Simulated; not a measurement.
# SrAl: what a guessed cell relaxes into, part 2 of 2

Where does this trial cell of SrAl go when cell and atoms are let free?

DFT PBE, scalar-relativistic, plane waves, PAW. The steps go on from the part before.

**4. Full relaxation**

The end of the coarse run is made exact in the group found at a tolerance of 0.06 Å and reduced to its primitive cell.

The input, input.yaml:

```yaml
crystal:
  lattice:
    - [3.6184205427, 0.0, 0.0]
    - [-1.8092102714, 3.1336441116, 0.0]
    - [0.0, 0.0, 6.5758440823]
  atoms:
    - { symbol: Sr, position: [0.0, 0.0, 0.0] }
    - { symbol: Al, position: [0.0, 0.0, 0.5] }
basis:
  ecutwfc: 420
kpoints:
  mp_grid: { grid: [18, 18, 8] }
hamiltonian:
  xc: pbe
scf:
  occupations: { method: gaussian, width: 0.1 }
output:
  forces: true
  stress: true
  eigenvalues: true
  write_density: true
  write_potential: true
  elf: true
  volumetric_format: npy
relax:
  adjacent_minimum: "off"
  f_tol: 0.01
  max_steps: 80
  cell: { stress_tol: 0.05 }
```

Launch:

```console
$ dft run input.yaml --threads 1 --pin off --max-ram 2560MiB --backend cpu --events-out ev --progress --plain --runs-dir out
```

The log of the run, cut to the lines that bear on the results:

```text
Warning: RAYON_NUM_THREADS=1 ignored (pool sized by the plan → 1); use --threads N
[...]
Pseudopotentials: kind: paw
Pseudopotential: Sr, paw, valence charge 10, recommended cutoff 420 eV (normal), Sr.paw
Pseudopotential: Al, paw, valence charge 3, recommended cutoff 420 eV (normal), Al.paw
Functional definition: PBE
[...]
Crystal: 2 atoms, lattice volume = 74.562 Å³
Basis set: ecut = 420 eV, 1461 PW (Γ), exchange–correlation on 50×50×90 points (8 copies of the dense FFT grid, shifted against one another)
Bands: 11, of which v1, the nominal top of the filled ones, is band 7 counted from 1 (6 counted from 0)
Symmetry: 24 space group operations
Space group: P6/mmm (ITA 191), of the structure as read, at distance tolerance 4.2e-5 Å
k-points: 185 of 2592
[...]
SCF iter   1: F=—  HF=-4080.231229 eV  |F-HF|=—  |Δ(HF+E_count)|=         —  Δρ=3.86e-3  dr2=9.44e-2  ethr=1.77e-3  ⟨swp⟩=9.8  Hψ=17839  notcnv=0
[...]
--- Stress (GPa, compression-positive) ---
        0.015538      -0.000000      -0.000000
       -0.000000       0.015538      -0.000000
       -0.000000      -0.000000      -0.024453
  P = ⅓ Tr σ = 0.0022 GPa (0.022 kbar)
--- Band table (eV; the first three rows and the last of 185) ---
  k-point 0: bands = ["-31.2958", "-13.2870", "-13.0338", "-13.0338", "-1.2676", "2.9184", "3.7219", "7.8439", "7.8439", "7.9341", "10.1205"]
[...]
--- Relaxed structure (3 steps of the walk, 3 accepted, 1 SCFs on fresh bases) ---
  F+E_penalty+E_count = -4080.21858467 eV   max|allowed force component| = 1.438e-32 eV/Å   (the final SCF, on the basis selected at the relaxed cell)
  cell:  # Å, volume = 75.6436 Å³
    - [3.640382594092796, 2.9042729896450367e-11, 5.022341699984219e-33]
    - [-1.8201912970715497, 3.1526638059645347, -7.099628518994402e-33]
    - [9.227523479926198e-33, -6.419146768644312e-33, 6.590945496675002]
  atoms:
    - { symbol: Sr, position: [3.638289315365691e-35, -3.1653128228746146e-46, -8.236092143148846e-84] }
    - { symbol: Al, position: [-3.6382893153656827e-35, 3.1645534167491596e-46, 0.49999999999999994] }
```

It took 11 s on 1 thread of AMD EPYC 9R45 (Zen 5), shared host; peak memory 0.49 GiB.

Relaxation path:

```
step  E - E(step 1) (eV/cell)  largest force component (eV/Å)  pressure (GPa)  volume (Å³)
   1                   0.0000                          0.0000            0.15        74.56
   2                  -0.0002                          0.0000            0.10        74.88
   3                  -0.0005                          0.0000            0.00        75.64
   4                  -0.0006                          0.0000            0.00        75.64
```

Step 1 is the start. Step 4 repeats the geometry before it on a plane-wave basis chosen anew for that cell, so its energy need not be comparable with the rows above.

|  | before | after | change |
| --- | --- | --- | --- |
| a (Å) | 3.618 | 3.640 | +0.6 % |
| b (Å) | 3.618 | 3.640 | +0.6 % |
| c (Å) | 6.576 | 6.591 | +0.2 % |
| volume (Å³/atom) | 37.28 | 37.82 | +1.5 % |
| shortest distance (Å) | 3.288 | 3.295 | +0.2 % |
| space group (0.01 Å) | P6/mmm | P6/mmm | same |

Forces and stress were held to the start's 24 operations: a distortion of lower symmetry was not tested.

Density in a lattice plane of the grid's cell (edges 3.64 and 6.59 Å, at 0.000 of the third edge), which holds Sr and Al.

Ten even steps from '0' (0.04 e/Å³) to '9' (2.59 e/Å³):
```
99841000001489
86410000000146
21100000000011
00000000000000
00000000000000
00000000000000
00000000000000
00000000000000
00000000000000
00000000000000
00000000000000
00000000000000
00000000000000
00000000000000
00000000000000
00000000000000
21100000000011
86410000000146
99841000001489
47951000001597
```
Columns run along the first of these edges and rows up along the second, over one cell in 14 and 20 even steps from the bottom left corner. Atoms in the plane (fractional): Sr at (0.00, 0.00), Al at (1.00, 0.50).

ELF in the same plane.

Ten even steps from '0' (0.00) to '9' (0.89):
```
46995111115996
99973112113799
87420012100247
11101122211011
33333333333333
88876433346788
99997533357999
67898643468987
52488643468842
96378643468736
52488643468842
67898643468987
99997533357999
88876433346788
33333333333333
11101122211011
87420012100247
99973112113799
46995111115996
02896211126982
```
Columns run along the first of these edges and rows up along the second, over one cell in 14 and 20 even steps from the bottom left corner. Atoms in the plane (fractional): Sr at (0.00, 0.00), Al at (1.00, 0.50).

Both are smooth fields of the valence electrons: close to the nuclei they are not physical.

The highest ELF values outside the cores: 0.93 on the Al–Sr line, 1.1 Å from Al.

**5. Summary of results**

What follows sums up all 2 parts. Changes of volume or cell count from the first structure of part 1.

```
                              quantity                                                                       value
symmetry at the end (tolerance 0.05 Å)                                                space group P6/mmm (No. 191)
                     conventional cell  a = 3.640 Å, b = 3.640 Å, c = 6.591 Å, α = 90.00°, β = 90.00°, γ = 120.00°
                                volume                                                               37.82 Å³/atom
              energy over the elements                                                               +0.76 eV/atom
                       gap on the mesh                                                                none (metal)
```

**Reading.** The symmetry goes from space group P6mm (No. 183) to space group P6/mmm (No. 191), and the volume per atom grows by 10.7 % from the first guess. The formation energy is positive, so the separate elements lie lower. No finished test with a distortion of lower symmetry is shown, so the end may be a saddle point.
